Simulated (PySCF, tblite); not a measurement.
# Be₂O₂: changes of charge

Aim: compute the changes of charge of Be₂O₂.

Programs: tblite 0.8.0 and PySCF 2.14.0, with routines of our own; each step states its level. All values are computed. Atoms count from 0.

## (1) The starting structure

4 atoms, charge 0, multiplicity 1; geometry from: start built from the parent or by distance geometry.

## (2) Geometry optimisation with GFN2-xTB

Job settings and geometry (Å):

```
{"job": {"kind": "relax", "xc": "GFN2-xTB", "basis": "xTB"}, "charge": 0, "multiplicity": 1}
Be    -0.439400    -0.510800    -0.606600
O      1.024500    -0.316900    -0.534100
Be     0.473300     0.497100     0.604800
O     -1.037900     0.340200     0.490200
```

On the command line:

```bash
OMP_NUM_THREADS=1 python redox_run.py task.json out
```

This one command runs all jobs of the session in turn.

What it wrote:

```text
step      E/eV     max force
  0    -259.19563    0.427
  1    -259.20193    0.224
  2    -259.20481    0.080
  3    -259.20511    0.066
  4    -259.20576    0.057
  5    -259.20594    0.054
  6    -259.20618    0.037
  7    -259.20624    0.017
  8    -259.20625    0.004
```

The steps of the relaxation:

```
step  energy from step 0 (eV)  largest force (eV/Å)
   0                   0.0000                0.4273
   1                  -0.0063                0.2243
   2                  -0.0092                0.0800
   3                  -0.0095                0.0664
   4                  -0.0101                0.0575
   5                  -0.0103                0.0536
   6                  -0.0106                0.0367
   7                  -0.0106                0.0171
   8                  -0.0106                0.0041
```

Distances of close pairs at the start and the end, largest changes first:

```
   bond  before (Å)  after (Å)  change (Å)
 Be0–O1       1.478      1.504      +0.026
 Be2–O3       1.524      1.505      -0.019
 Be0–O3       1.512      1.504      -0.007
Be0–Be2       1.821      1.815      -0.006
 O1–Be2       1.504      1.504      -0.000
```

The final coordinates are the input of the step that follows.

## (3) Harmonic vibrations with GFN2-xTB

Job settings and geometry (Å):

```
{"job": {"kind": "ir", "xc": "GFN2-xTB", "basis": "xTB"}, "charge": 0, "multiplicity": 1}
Be    -0.452185    -0.499361    -0.613962
O      1.039263    -0.325617    -0.523237
Be     0.462519     0.504266     0.591030
O     -1.029138     0.330247     0.500461
```

What it wrote:

```text
mode    cm-1     km/mol
  1     348.7    374.22
  2     351.0      0.00
  3     636.4      0.00
  4     753.8    389.34
  5     939.1    540.47
  6    1056.2      0.00
ZPE 24.434  H(298)-E 37.062  G(298)-E -38.115 kJ/mol  S 252.14 J/(mol K)
```

The strongest bands and the atoms that carry them (share of the mass-weighted mode):

```
cm⁻¹  km/mol                                 atoms
 349   374.2  Be0 32 %, Be2 32 %, O1 18 %, O3 18 %
 754   389.3  Be2 32 %, Be0 32 %, O1 18 %, O3 18 %
 939   540.5  Be0 32 %, Be2 32 %, O3 18 %, O1 18 %
```

## (4) Optimising the geometry at PBE-D3(BJ)/def2-SVP

Job settings and geometry (Å):

```
{"job": {"xc": "PBE", "basis": "def2-SVP", "d3": "d3bj", "grid": 1, "kind": "geom"}, "charge": 0, "multiplicity": 1}
Be    -0.452185    -0.499361    -0.613962
O      1.039263    -0.325617    -0.523237
Be     0.462519     0.504266     0.591030
O     -1.029138     0.330247     0.500461
```

What it wrote:

```text
step   0  E = -179.65699969  max force = 0.018449
step   1  E = -179.65799904  max force = 0.005395
step   2  E = -179.65820772  max force = 0.001179
step   3  E = -179.65822475  max force = 0.000323
step   4  E = -179.65823026  max force = 0.000467
step   5  E = -179.65822131  max force = 0.002934
step   6  E = -179.65826278  max force = 0.001714
step   7  E = -179.65826064  max force = 0.000242
step   8  E = -179.65826214  max force = 0.000208
optimisation converged
```

It took 6.5 s on 1 thread of Intel Xeon Platinum 8488C, shared host.

Step by step:

```
step  energy from step 0 (eV)  largest force component (eV/Å)
   0                   0.0000                          0.9487
   1                  -0.0272                          0.2774
   2                  -0.0329                          0.0606
   3                  -0.0333                          0.0166
   4                  -0.0335                          0.0240
   5                  -0.0332                          0.1509
   6                  -0.0344                          0.0881
   7                  -0.0343                          0.0124
   8                  -0.0344                          0.0107
```

Close pairs (by a distance rule), those that changed most:

```
   bond  before (Å)  after (Å)  change (Å)
 Be0–O1       1.504      1.523      +0.019
 O1–Be2       1.504      1.523      +0.019
 Be0–O3       1.504      1.523      +0.019
 Be2–O3       1.505      1.523      +0.019
Be0–Be2       1.815      1.797      -0.018
```

The next job starts from the end point, and lists it.

```
                         at the end point                  value
  point group (found at 0.08 Å tolerance)                    D2h
rotational constants (GHz, main isotopes)  34.723, 10.449, 8.032
                        dipole moment (D)                   0.00
```

## (5) Single point (Be2O2): B3LYP-D3(BJ)/ma-def2-SVP

Geometry: PBE-D3(BJ)/def2-SVP.

Job settings and geometry (Å):

```
{"job": {"kind": "sp", "xc": "B3LYP", "basis": "ma-def2-SVP", "d3": "d3bj", "grid": 2}, "charge": 0, "multiplicity": 1}
Be    -0.470676    -0.512448    -0.573879
O      1.048063    -0.417135    -0.509702
Be     0.480709     0.517257     0.550640
O     -1.037962     0.421921     0.486434
```

What it wrote:

```text
coarse grid: 4296 points
cycle   1  E = -179.5558832017  dE =  6.585e-01  |g| = 1.246e+00  |ddm| = 3.413e+00
cycle   2  E = -176.7928744771  dE =  2.763e+00  |g| = 3.229e+00  |ddm| = 4.813e+00
cycle   3  E = -179.8660312204  dE = -3.073e+00  |g| = 2.977e-01  |ddm| = 4.142e+00
cycle   4  E = -179.8889146050  dE = -2.288e-02  |g| = 1.746e-02  |ddm| = 2.985e-01
cycle   5  E = -179.8889946482  dE = -8.004e-05  |g| = 4.578e-03  |ddm| = 6.383e-02
cycle   6  E = -179.8889990869  dE = -4.439e-06  |g| = 1.666e-03  |ddm| = 1.812e-02
final grid: 44472 points
cycle   7  E = -179.9068291733  dE = -3.345e-05  |g| = 7.844e-03  |ddm| = 6.375e-02
cycle   8  E = -179.9067877719  dE =  4.140e-05  |g| = 1.655e-02  |ddm| = 2.095e-02
cycle   9  E = -179.9068411394  dE = -5.337e-05  |g| = 1.198e-03  |ddm| = 1.428e-02
cycle  10  E = -179.9068412985  dE = -1.591e-07  |g| = 7.920e-04  |ddm| = 1.651e-03
cycle  11  E = -179.9068414231  dE = -1.246e-07  |g| = 2.826e-05  |ddm| = 6.677e-04
cycle  12  E = -179.9068414233  dE = -1.979e-10  |g| = 5.105e-06  |ddm| = 1.069e-04
converged SCF energy = -179.9068414233
```

Run time: 0.86 s. Hardware: 1 thread of Intel Xeon Platinum 8488C, shared host.

## (6) Single point (Be2O2+ (doublet)): B3LYP-D3(BJ)/ma-def2-SVP

Geometry: PBE-D3(BJ)/def2-SVP, that of another charge or spin state.

Job settings and geometry (Å):

```
{"job": {"kind": "sp", "xc": "B3LYP", "basis": "ma-def2-SVP", "d3": "d3bj", "grid": 2}, "charge": 1, "multiplicity": 2}
Be    -0.470676    -0.512448    -0.573879
O      1.048063    -0.417135    -0.509702
Be     0.480709     0.517257     0.550640
O     -1.037962     0.421921     0.486434
```

What it wrote:

```text
final grid: 44472 points
cycle   1  E = -179.5379126414  dE =  3.411e-12  |g| = 7.389e-06  |ddm| = 1.224e-05
converged SCF energy = -179.5379126414
```

Run time: 3.5 s. Hardware: 1 thread of Intel Xeon Platinum 8488C, shared host.

## (7) Optimising the geometry with GFN2-xTB

This step treats Be₂O₂+ (doublet).

Job settings and geometry (Å):

```
{"job": {"kind": "relax", "xc": "GFN2-xTB", "basis": "xTB"}, "charge": 1, "multiplicity": 2}
Be    -0.454400    -0.518600    -0.579200
O      1.037300    -0.408500    -0.532700
Be     0.498200     0.509600     0.553800
O     -1.040500     0.436500     0.465800
```

What it wrote:

```text
step      E/eV     max force
  0    -243.58099    2.719
  1    -243.76737    2.050
  2    -244.07327    1.478
  3    -244.12017    0.762
  4    -244.14483    0.122
  5    -244.14549    0.026
  6    -244.14552    0.021
  7    -244.14557    0.023
  8    -244.14562    0.028
  9    -244.14572    0.038
 10    -244.14581    0.035
 11    -244.14586    0.019
 12    -244.14587    0.006
```

Along the way:

```
step  energy from step 0 (eV)  largest force (eV/Å)
   0                   0.0000                2.7195
   1                  -0.1864                2.0496
   2                  -0.4923                1.4776
   3                  -0.5392                0.7618
   4                  -0.5638                0.1225
   5                  -0.5645                0.0264
   6                  -0.5645                0.0210
   7                  -0.5646                0.0235
   8                  -0.5646                0.0280
   9                  -0.5647                0.0379
  10                  -0.5648                0.0351
  11                  -0.5649                0.0191
  12                  -0.5649                0.0064
```

Distances of close pairs at the start and the end, largest changes first:

```
   bond  before (Å)  after (Å)  change (Å)
Be0–Be2       1.802      2.087      +0.284
 Be2–O3       1.543      1.481      -0.062
 Be0–O3       1.532      1.482      -0.050
 O1–Be2       1.521      1.482      -0.039
 Be0–O1       1.496      1.481      -0.015
```

The final coordinates are the input of the step that follows.

## (8) Infrared spectrum with GFN2-xTB

Job settings and geometry (Å):

```
{"job": {"kind": "ir", "xc": "GFN2-xTB", "basis": "xTB"}, "charge": 1, "multiplicity": 2}
Be    -0.543342    -0.589717    -0.677926
O      0.901399    -0.356342    -0.449927
Be     0.563730     0.599433     0.631616
O     -0.881185     0.365767     0.404023
```

What it wrote:

```text
mode    cm-1     km/mol
  1     197.7    376.43
  2     474.5      0.00
  3     524.0      0.00
  4     846.2    210.97
  5     900.1    404.87
  6     987.4      0.00
ZPE 23.505  H(298)-E 36.503  G(298)-E -41.186 kJ/mol  S 260.57 J/(mol K)
```

Which atoms move in the most intense modes:

```
cm⁻¹  km/mol                                 atoms
 198   376.4  Be0 32 %, Be2 32 %, O1 18 %, O3 18 %
 846   211.0  Be0 32 %, Be2 32 %, O3 18 %, O1 18 %
 900   404.9  Be2 32 %, Be0 32 %, O1 18 %, O3 18 %
```

## (9) Optimising the geometry at PBE-D3(BJ)/def2-SVP

This step treats Be2O2+ (doublet).

Job settings and geometry (Å):

```
{"job": {"xc": "PBE", "basis": "def2-SVP", "d3": "d3bj", "grid": 1, "kind": "geom"}, "charge": 1, "multiplicity": 2}
Be    -0.543342    -0.589717    -0.677926
O      0.901399    -0.356342    -0.449927
Be     0.563730     0.599433     0.631616
O     -0.881185     0.365767     0.404023
```

What it wrote:

```text
step   0  E = -179.30019251  max force = 0.044788
step   1  E = -179.30717428  max force = 0.006954
step   2  E = -179.30736919  max force = 0.001127
step   3  E = -179.30737025  max force = 0.000472
step   4  E = -179.30736900  max force = 0.000601
step   5  E = -179.30736883  max force = 0.000572
step   6  E = -179.30736937  max force = 0.000532
step   7  E = -179.30737069  max force = 0.000487
step   8  E = -179.30737220  max force = 0.000487
step   9  E = -179.30737425  max force = 0.000575
step  10  E = -179.30737756  max force = 0.000665
step  11  E = -179.30738312  max force = 0.000784
step  12  E = -179.30739274  max force = 0.000946
step  13  E = -179.30740983  max force = 0.001173
step  14  E = -179.30744086  max force = 0.001488
step  15  E = -179.30749795  max force = 0.001920
step  16  E = -179.30760320  max force = 0.002536
step  17  E = -179.30779391  max force = 0.003336
step  18  E = -179.30812349  max force = 0.004159
step  19  E = -179.30863412  max force = 0.004668
step  20  E = -179.30916030  max force = 0.004389
step  21  E = -179.30975345  max force = 0.001974
step  22  E = -179.30979001  max force = 0.001274
step  23  E = -179.30980413  max force = 0.000363
step  24  E = -179.30980513  max force = 0.000181
optimisation converged
```

Run time: 22 s. Hardware: 1 thread of Intel Xeon Platinum 8488C, shared host.

Along the way:

```
step  energy from step 0 (eV)  largest force component (eV/Å)
   0                   0.0000                          2.3031
   1                  -0.1900                          0.3576
   2                  -0.1953                          0.0580
   3                  -0.1953                          0.0243
   4                  -0.1953                          0.0309
   5                  -0.1953                          0.0294
   6                  -0.1953                          0.0274
   7                  -0.1953                          0.0250
   8                  -0.1954                          0.0250
   9                  -0.1954                          0.0296
  10                  -0.1955                          0.0342
  11                  -0.1957                          0.0403
  12                  -0.1959                          0.0486
  13                  -0.1964                          0.0603
  14                  -0.1972                          0.0765
  15                  -0.1988                          0.0987
  16                  -0.2017                          0.1304
  17                  -0.2068                          0.1715
  18                  -0.2158                          0.2139
  19                  -0.2297                          0.2400
  20                  -0.2440                          0.2257
  21                  -0.2602                          0.1015
  22                  -0.2612                          0.0655
  23                  -0.2615                          0.0187
  24                  -0.2616                          0.0093
```

Close pairs (by a distance rule), those that changed most:

```
   bond  before (Å)  after (Å)  change (Å)
 Be0–O1       1.481      1.549      +0.068
 Be2–O3       1.481      1.548      +0.067
 O1–Be2       1.482      1.549      +0.066
 Be0–O3       1.482      1.548      +0.066
Be0–Be2       2.087      2.053      -0.034
```

The next job starts from the end point, and lists it.

```
                         at the end point                  value
  point group (found at 0.08 Å tolerance)                    C2v
rotational constants (GHz, main isotopes)  26.030, 11.958, 8.307
                                     ⟨S²⟩                  0.756
```

## (10) Single point (Be2O2): B3LYP-D3(BJ)/ma-def2-SVP

Geometry: PBE-D3(BJ)/def2-SVP, that of another charge or spin state.

Job settings and geometry (Å):

```
{"job": {"kind": "sp", "xc": "B3LYP", "basis": "ma-def2-SVP", "d3": "d3bj", "grid": 2}, "charge": 0, "multiplicity": 1}
Be    -0.549448    -0.503299    -0.724416
O      0.969565    -0.483524    -0.421101
Be     0.569123     0.654239     0.550094
O     -0.948800     0.351711     0.503128
```

What it wrote:

```text
coarse grid: 4296 points
cycle   1  E = -179.4831376658  dE =  6.436e-01  |g| = 1.310e+00  |ddm| = 3.141e+00
cycle   2  E = -174.7526559857  dE =  4.730e+00  |g| = 3.708e+00  |ddm| = 1.117e+01
cycle   3  E = -179.8084770967  dE = -5.056e+00  |g| = 4.349e-01  |ddm| = 1.093e+01
cycle   4  E = -179.8611164266  dE = -5.264e-02  |g| = 2.743e-02  |ddm| = 5.079e-01
cycle   5  E = -179.8612909879  dE = -1.746e-04  |g| = 1.279e-02  |ddm| = 8.475e-02
cycle   6  E = -179.8612925213  dE = -1.533e-06  |g| = 1.278e-02  |ddm| = 2.178e-02
cycle   7  E = -179.8613245456  dE = -3.202e-05  |g| = 1.864e-03  |ddm| = 1.012e-02
cycle   8  E = -179.8613253636  dE = -8.180e-07  |g| = 1.138e-04  |ddm| = 2.441e-03
final grid: 44472 points
cycle   9  E = -179.8758330595  dE = -5.005e-05  |g| = 6.418e-03  |ddm| = 5.898e-02
cycle  10  E = -179.8758119314  dE =  2.113e-05  |g| = 1.211e-02  |ddm| = 1.159e-02
cycle  11  E = -179.8758408628  dE = -2.893e-05  |g| = 7.942e-04  |ddm| = 9.090e-03
cycle  12  E = -179.8758409837  dE = -1.209e-07  |g| = 7.291e-05  |ddm| = 1.158e-03
cycle  13  E = -179.8758409842  dE = -4.378e-10  |g| = 6.700e-05  |ddm| = 2.579e-04
converged SCF energy = -179.8758409842
```

Run time: 0.75 s. Hardware: 1 thread of Intel Xeon Platinum 8488C, shared host.

## (11) Single point (Be₂O₂+ (doublet)): B3LYP-D3(BJ)/ma-def2-SVP

Geometry: PBE-D3(BJ)/def2-SVP.

Job settings and geometry (Å):

```
{"job": {"kind": "sp", "xc": "B3LYP", "basis": "ma-def2-SVP", "d3": "d3bj", "grid": 2}, "charge": 1, "multiplicity": 2}
Be    -0.549448    -0.503299    -0.724416
O      0.969565    -0.483524    -0.421101
Be     0.569123     0.654239     0.550094
O     -0.948800     0.351711     0.503128
```

What it wrote:

```text
final grid: 44472 points
cycle   1  E = -179.5474314733  dE =  6.253e-11  |g| = 1.353e-05  |ddm| = 1.500e-05
converged SCF energy = -179.5474314733
```

Run time: 4.2 s. Hardware: 1 thread of Intel Xeon Platinum 8488C, shared host.

## (12) Single point (Be₂O₂): B3LYP-D3(BJ)/ma-def2-SVP in N,N-dimethylformamide

Geometry: PBE-D3(BJ)/def2-SVP.

Job settings and geometry (Å):

```
{"job": {"kind": "sp", "xc": "B3LYP", "basis": "ma-def2-SVP", "d3": "d3bj", "grid": 2, "solvent": "N,N-dimethylformamide"}, "charge": 0, "multiplicity": 1}
Be    -0.470676    -0.512448    -0.573879
O      1.048063    -0.417135    -0.509702
Be     0.480709     0.517257     0.550640
O     -1.037962     0.421921     0.486434
```

What it wrote:

```text
final grid: 44472 points
cycle   1  E = -179.9462360901  dE = -2.984e-03  |g| = 8.274e-02  |ddm| = 4.739e-01
cycle   2  E = -179.9429874254  dE =  3.249e-03  |g| = 1.549e-01  |ddm| = 3.140e-01
cycle   3  E = -179.9476003076  dE = -4.613e-03  |g| = 5.775e-03  |ddm| = 1.388e-01
cycle   4  E = -179.9476069364  dE = -6.629e-06  |g| = 4.445e-04  |ddm| = 1.580e-02
cycle   5  E = -179.9476070690  dE = -1.326e-07  |g| = 5.401e-05  |ddm| = 1.801e-03
cycle   6  E = -179.9476070697  dE = -7.208e-10  |g| = 4.612e-05  |ddm| = 2.131e-04
converged SCF energy = -179.9476070697
```

Wall time 0.72 s (1 thread of Intel Xeon Platinum 8488C, shared host).

## (13) Single point (Be₂O₂+ (doublet)): B3LYP-D3(BJ)/ma-def2-SVP in N,N-dimethylformamide

Geometry: PBE-D3(BJ)/def2-SVP.

Job settings and geometry (Å):

```
{"job": {"kind": "sp", "xc": "B3LYP", "basis": "ma-def2-SVP", "d3": "d3bj", "grid": 2, "solvent": "N,N-dimethylformamide"}, "charge": 1, "multiplicity": 2}
Be    -0.549448    -0.503299    -0.724416
O      0.969565    -0.483524    -0.421101
Be     0.569123     0.654239     0.550094
O     -0.948800     0.351711     0.503128
```

What it wrote:

```text
final grid: 44472 points
cycle   1  E = -179.6893599232  dE = -2.905e-03  |g| = 4.223e-02  |ddm| = 2.388e-01
cycle   2  E = -179.6885857361  dE =  7.742e-04  |g| = 6.270e-02  |ddm| = 1.340e-01
cycle   3  E = -179.6901319360  dE = -1.546e-03  |g| = 3.869e-03  |ddm| = 5.582e-02
cycle   4  E = -179.6901584520  dE = -2.652e-05  |g| = 1.858e-03  |ddm| = 1.041e-02
cycle   5  E = -179.6901839417  dE = -2.549e-05  |g| = 1.874e-03  |ddm| = 1.291e-02
cycle   6  E = -179.6901968287  dE = -1.289e-05  |g| = 1.634e-03  |ddm| = 7.734e-03
cycle   7  E = -179.6902310367  dE = -3.421e-05  |g| = 4.160e-04  |ddm| = 3.429e-02
cycle   8  E = -179.6902333782  dE = -2.341e-06  |g| = 1.279e-04  |ddm| = 9.692e-03
cycle   9  E = -179.6902334688  dE = -9.062e-08  |g| = 2.013e-05  |ddm| = 1.800e-03
cycle  10  E = -179.6902334702  dE = -1.360e-09  |g| = 3.914e-06  |ddm| = 2.603e-04
converged SCF energy = -179.6902334702
```

Run time: 1.7 s. Hardware: 1 thread of Intel Xeon Platinum 8488C, shared host.

## (14) Changes of charge: B3LYP-D3(BJ)/ma-def2-SVP

This step combines the energies above: geometries from PBE-D3(BJ)/def2-SVP, zero-point and thermal terms from GFN2-xTB.

Job settings and geometry (Å):

```
{"job": {"kind": "rx", "dirs": [1], "deep": 3, "geom": {"xc": "PBE", "basis": "def2-SVP", "d3": "d3bj", "grid": 1}, "level": {"xc": "B3LYP", "basis": "ma-def2-SVP", "d3": "d3bj", "solvents": ["N,N-dimethylformamide"]}}, "charge": 0, "multiplicity": 1}
Be    -0.470676    -0.512448    -0.573879
O      1.048063    -0.417135    -0.509702
Be     0.480709     0.517257     0.550640
O     -1.037962     0.421921     0.486434
```

Output (the driver's rows laid out field by field):

```text
ionisation and electron attachment, B3LYP-D3(BJ)/ma-def2-SVP // PBE-D3(BJ)/def2-SVP

row 1
  change                  oxidation
  charge                  1
  multiplicity            2
  vertical_ev             10.0391
  vertical_s2             0.777
  formula                 Be2O2
  kept                    yes
  pieces                  1
  point_group             C2v
  adiabatic_electronic_ev 9.78
  adiabatic_ev            9.7704
  free_energy_ev          9.7278
  s2                      0.764
  bonds_moved             0 2 1.797 2.053; 0 1 1.523 1.549; 1 2 1.523 1.549; 0 3 1.523 1.548
  spin_on                 1 O 0.514; 3 O 0.513
  charge_moved            1 O 0.407; 3 O 0.406; 2 Be 0.094; 0 Be 0.094
  vertical_back_ev        8.9365
  relaxation_parent_ev    0.8436
  relaxation_ion_ev       0.259
  reorganisation_ev       1.1026
  solution                solvent N,N-dimethylformamide, absolute_potential_v 6.9512, solvation_parent_kj -107.03, solvation_ion_kj -374.93
```

Wall time 42 s (1 thread of Intel Xeon Platinum 8488C, shared host).

Energy taken up on oxidation, or given off on reduction (eV; adiabatic with zero-point energy):

```
                    change  product  vertical  adiabatic  free energy  reorganisation  ⟨S²⟩
oxidation (multiplicity 2)    Be2O2     10.04       9.77         9.73            1.10  0.76
```


(Part 1 of 2 ends here.)
